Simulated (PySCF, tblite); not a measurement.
**4h-thiopyran-4-one (C₅H₄OS): isotopologues and vibrational averages**

How do isotopes change the rotational constants and shieldings of 4h-thiopyran-4-one (C₅H₄OS) (`O=c1ccscc1`)?

Programs: PySCF 2.14.0 with density-fitted response routines of our own, and tblite 0.8.0. All values are computed, except where a source is named. Atoms count from 0 throughout.

### Step 1. The molecule as given

11 atoms, charge 0, multiplicity 1; geometry from: force field or distance geometry start.

Bonds of the start (Å): C1–C2 1.34, C1–C6 1.38, C2–C3 1.34, C2–H7 1.13, C3–H8 1.08, C3–S4 1.73, C5–C6 1.38, C5–H9 1.10, C6–H10 1.07, O0–C1 1.24, S4–C5 1.70.

### Step 2. GFN2-xTB relaxation, lowest of a short conformer search

The job: settings as JSON, then the geometry in Å.

```
{"job": {"xc": "GFN2-xTB", "basis": "xTB", "kind": "relax"}, "charge": 0, "multiplicity": 1}
O     -0.235500     2.308700     0.017000
C     -0.139900     1.068400    -0.033400
C     -1.229600     0.296100    -0.033200
C     -1.300800    -1.044200    -0.104000
S      0.207000    -1.877300     0.000400
C      1.483800    -0.759900     0.023500
C      1.151500     0.577500     0.027600
H     -2.208700     0.855000    -0.055300
H     -2.203400    -1.646100    -0.106800
H      2.543700    -1.049000     0.084300
H      1.953700     1.281400     0.076200
```

Started as:

```
> OMP_NUM_THREADS=1 python ens_run.py task.json out
```

One launch serves the whole session.

The log of the run:

```text
step      E/eV     max force
  0    -543.55324    6.398
  1    -544.02244    2.900
  2    -544.19466    1.413
  3    -544.26219    0.683
  4    -544.30980    0.532
  5    -544.33902    0.491
  6    -544.35961    0.546
  7    -544.38086    0.377
  8    -544.38862    0.215
  9    -544.38980    0.117
 10    -544.39025    0.062
 11    -544.39072    0.063
 12    -544.39112    0.052
 13    -544.39122    0.031
 14    -544.39127    0.024
 15    -544.39132    0.027
 16    -544.39137    0.024
 17    -544.39139    0.012
 18    -544.39141    0.010
 19    -544.39142    0.012
 20    -544.39143    0.016
 21    -544.39145    0.013
 22    -544.39146    0.007
 23    -544.39146    0.008
 24    -544.39147    0.010
 25    -544.39148    0.009
 26    -544.39148    0.005
 27    -544.39148    0.004
```

The energy fell by 0.838 eV, and the atoms moved 0.10 Å (root mean square).

### Step 3. Tight optimisation and Hessian

The job: settings as JSON, then the geometry in Å.

```
{"job": {"xc": "PBE0", "basis": "pcSseg-1", "grid": 2, "temperatures": [500, 1000], "kind": "geom"}, "charge": 0, "multiplicity": 1}
O     -0.271526     2.417343     0.005118
C     -0.134221     1.203038    -0.001727
C     -1.281771     0.299426    -0.050722
C     -1.223713    -1.037425    -0.063479
S      0.225850    -1.975148    -0.022263
C      1.428923    -0.737620     0.032911
C      1.186378     0.578367     0.038241
H     -2.247573     0.785517    -0.079197
H     -2.110648    -1.651771    -0.101330
H      2.430791    -1.138501     0.064021
H      2.019208     1.267456     0.074574
```

The log of the run:

```text
step   0  E = -18118.2486302 eV  max force = 0.34102
step   1  E = -18118.2579919 eV  max force = 0.08996
step   2  E = -18118.2581722 eV  max force = 0.00867
step   3  E = -18118.2581762 eV  max force = 0.00131
step   4  E = -18118.2581762 eV  max force = 0.00131
step   5  E = -18118.2581763 eV  max force = 0.00017
harmonic wavenumbers (cm-1): 119.4 378.8 379.6 420.2 439.6 574.4 646.6 726.7 768.0 769.0 796.7 873.1 923.7 991.5 993.5 1147.7 1187.4 1263.9 1378.0 1407.5 1611.9 1649.7 1754.4 3197.1 3197.9 3214.2 3214.6
```

Run time: 14 min. Hardware: 1 thread of Arm Neoverse V1, shared host; peak memory 0.74 GiB.

### Step 4. Displacements along the modes, parent

The job: settings as JSON, then the geometry in Å.

```
{"job": {"xc": "PBE0", "basis": "pcSseg-1", "grid": 2, "temperatures": [500, 1000], "kind": "vib", "mass_numbers": [16, 12, 12, 12, 32, 12, 12, 1, 1, 1, 1]}, "charge": 0, "multiplicity": 1}
O     -0.271908     2.420245     0.006173
C     -0.134409     1.205343    -0.001672
C     -1.287476     0.301593    -0.051505
C     -1.222101    -1.041287    -0.063189
S      0.226664    -1.983404    -0.022147
C      1.428201    -0.741841     0.032839
C      1.191595     0.581655     0.038333
H     -2.262324     0.784637    -0.080696
H     -2.122545    -1.651132    -0.101137
H      2.442290    -1.135272     0.064200
H      2.033710     1.270145     0.074946
```

The log of the run:

```text
mode    cm-1    km/mol   phi_rrr   E(+)/cm-1  E(-)/cm-1
  1    119.44     6.47       0.3      22.02      22.00
  2    378.79     0.57      -0.1      68.37      68.44
  3    379.55     0.01       0.1      68.49      68.46
  4    420.15     5.21      -1.0      75.61      75.69
  5    439.63    10.12       0.7      79.40      79.16
  6    574.36     0.42       0.1     103.38     103.45
  7    646.64    34.49       0.3     116.97     116.97
  8    726.69    41.43     117.4     135.15     126.70
  9    768.03     0.61      70.8     140.84     135.74
 10    768.95     0.00      -0.0     140.15     139.98
 11    796.68     0.89       0.0     143.65     143.42
 12    873.06    89.40       0.5     157.45     157.39
 13    923.75     0.02     -23.3     165.49     167.17
 14    991.47     0.00       0.1     179.29     179.37
 15    993.46     0.00      -0.1     179.70     179.69
 16   1147.68    15.97       0.2     206.99     207.12
 17   1187.35    24.31      50.6     215.98     212.34
 18   1263.87     0.00      -0.1     227.55     227.88
 19   1378.05     0.33      -6.0     248.12     248.54
 20   1407.48    37.17      -0.1     253.59     253.36
 21   1611.92     0.35      -1.0     290.40     290.45
 22   1649.74    13.74     243.6     305.97     288.42
 23   1754.36   419.21    -468.9     299.62     333.32
 24   3197.11     0.42     -17.9     576.21     577.49
 25   3197.92     0.01      24.2     577.79     576.06
 26   3214.16     0.03     576.0     600.72     559.28
 27   3214.58     0.18   -1026.0     543.27     617.07
```

It took 17 min on 1 thread of Arm Neoverse V1, shared host; peak memory 0.73 GiB.

### Step 5. Displacements along the modes, 13C at atom 2

Changed since step 4:

```diff
@@ -1,2 +1,2 @@
-{"job": {"xc": "PBE0", "basis": "pcSseg-1", "grid": 2, "temperatures": [500, 1000], "kind": "vib", "mass_numbers": [16, 12, 12, 12, 32, 12, 12, 1, 1, 1, 1]}, "charge": 0, "multiplicity": 1}
+{"job": {"xc": "PBE0", "basis": "pcSseg-1", "grid": 2, "temperatures": [500, 1000], "kind": "vib", "mass_numbers": [16, 12, 13, 12, 32, 12, 12, 1, 1, 1, 1]}, "charge": 0, "multiplicity": 1}
 O     -0.271908     2.420245     0.006173
```

The log of the run:

```text
mode    cm-1    km/mol   phi_rrr   E(+)/cm-1  E(-)/cm-1
  1    118.69     6.42      -0.2      21.86      21.89
  2    375.11     0.21      -0.1      67.80      67.82
  3    379.06     0.40      -0.2      68.52      68.60
  4    419.36     5.29      -1.0      75.46      75.55
  5    436.61     9.86      -0.3      78.81      78.65
  6    570.52     0.50       0.6     102.70     102.74
  7    646.13    33.94       0.3     116.87     116.87
  8    722.67    40.60     113.5     134.28     126.10
  9    765.40     0.49      72.1     140.41     135.23
 10    768.05     0.03      -0.1     139.98     139.81
 11    795.94     0.88     -10.5     143.14     143.66
 12    870.21    89.72       0.5     156.93     156.88
 13    914.75     0.18     -17.5     164.08     165.34
 14    987.44     0.10       0.1     179.21     179.28
 15    992.89     0.00      -0.2     180.20     180.17
 16   1146.53    16.44       1.4     206.82     206.86
 17   1186.88    24.83      51.0     215.91     212.24
 18   1263.55     0.00       0.8     227.85     227.47
 19   1372.56     1.66      -9.7     246.98     247.72
 20   1401.29    35.23     -17.3     251.88     252.89
 21   1589.87     4.26     253.0     295.66     277.46
 22   1640.52    16.05    -296.9     284.96     306.35
 23   1752.85   410.76    -485.1     298.80     333.66
 24   3191.09     0.14    1087.1     616.88     538.82
 25   3197.60     0.20      55.5     580.23     576.25
 26   3210.32     0.18    1526.3     636.19     526.53
 27   3214.45     0.11   -1368.9     532.06     630.46
```

Wall time 16 min (1 thread of Arm Neoverse V1, shared host); peak memory 0.73 GiB.

### Step 6. Vibrational averages by isotopologue

The job: settings as JSON, then the geometry in Å.

```
{"job": {"xc": "PBE0", "basis": "pcSseg-1", "grid": 2, "temperatures": [500, 1000], "kind": "iso"}, "charge": 0, "multiplicity": 1}
O     -0.271908     2.420245     0.006173
C     -0.134409     1.205343    -0.001672
C     -1.287476     0.301593    -0.051505
C     -1.222101    -1.041287    -0.063189
S      0.226664    -1.983404    -0.022147
C      1.428201    -0.741841     0.032839
C      1.191595     0.581655     0.038333
H     -2.262324     0.784637    -0.080696
H     -2.122545    -1.651132    -0.101137
H      2.442290    -1.135272     0.064200
H      2.033710     1.270145     0.074946
```

The log of the run:

```text
parent
  Be/MHz 5043.143 1901.056 1380.62
  B0/MHz 4999.692 1894.731 1374.209
  ZPE/cm-1 17012.4
  <sigma>(0 K)/ppm -276.186 5.594 42.011 39.491 358.775 39.486 42.013 24.008 23.688 23.689 24.008
13C at atom 2
  Be/MHz 4966.54 1898.119 1373.278
  B0/MHz 4923.911 1891.824 1366.904
  ZPE/cm-1 16965.2
  <sigma>(0 K)/ppm -276.195 5.600 42.045 39.517 358.824 39.486 42.010 24.010 23.689 23.688 24.007
```

Rotational constants (MHz) at equilibrium and in the ground state:

```tsv
isotopologue	Be	B0	zero-point change (cm⁻¹)
parent	5043.1, 1901.1, 1380.6	4999.7, 1894.7, 1374.2	0.0
13C at atom 2	4966.5, 1898.1, 1373.3	4923.9, 1891.8, 1366.9	-47.3
```

Shieldings of the first species (ppm): at equilibrium, the vibrational parts at 0 K, and the averages:

```tsv
atom	equilibrium	anharmonic	harmonic	0 K	500 K	1000 K
O0	-261.33	-0.43	-14.43	-276.19	-283.30	-296.02
C1	7.58	-0.36	-1.62	5.59	4.79	3.13
C2	45.62	-0.89	-2.72	42.01	41.65	40.32
C3	43.10	-1.12	-2.49	39.49	38.78	36.98
S4	378.21	-4.37	-15.07	358.78	354.31	342.72
C5	43.11	-1.14	-2.49	39.49	38.77	36.96
C6	45.62	-0.88	-2.72	42.01	41.66	40.33
H7	24.45	-0.07	-0.37	24.01	23.98	23.87
H8	24.13	-0.09	-0.35	23.69	23.65	23.52
H9	24.13	-0.09	-0.35	23.69	23.65	23.52
H10	24.45	-0.07	-0.37	24.01	23.98	23.87
```

Isotope effects on the shieldings at 0 K (ppb; positive means more shielded):

```tsv
atom	13C at atom 2
O0	-9
C1	6
C2	34
C3	27
S4	49
C5	0
C6	-3
H7	2
H8	1
H9	-1
H10	-1
```

### Step 7. Outcome

| quantity | value |
| --- | --- |
| point group | C2v |
| B0 of the first species | 4999.7, 1894.7, 1374.2 MHz |
| zero-point energy | 17012 cm⁻¹ |
| zero-point change of σ(S4) | -19.44 ppm |

Zero-point motion changes the shielding of S4 most, by -19.44 ppm. The largest secondary isotope effect is 49 ppb on S4, 2 bonds from the change (13C at atom 2). The job flags a low mode; perturbation theory is less sure for low modes.
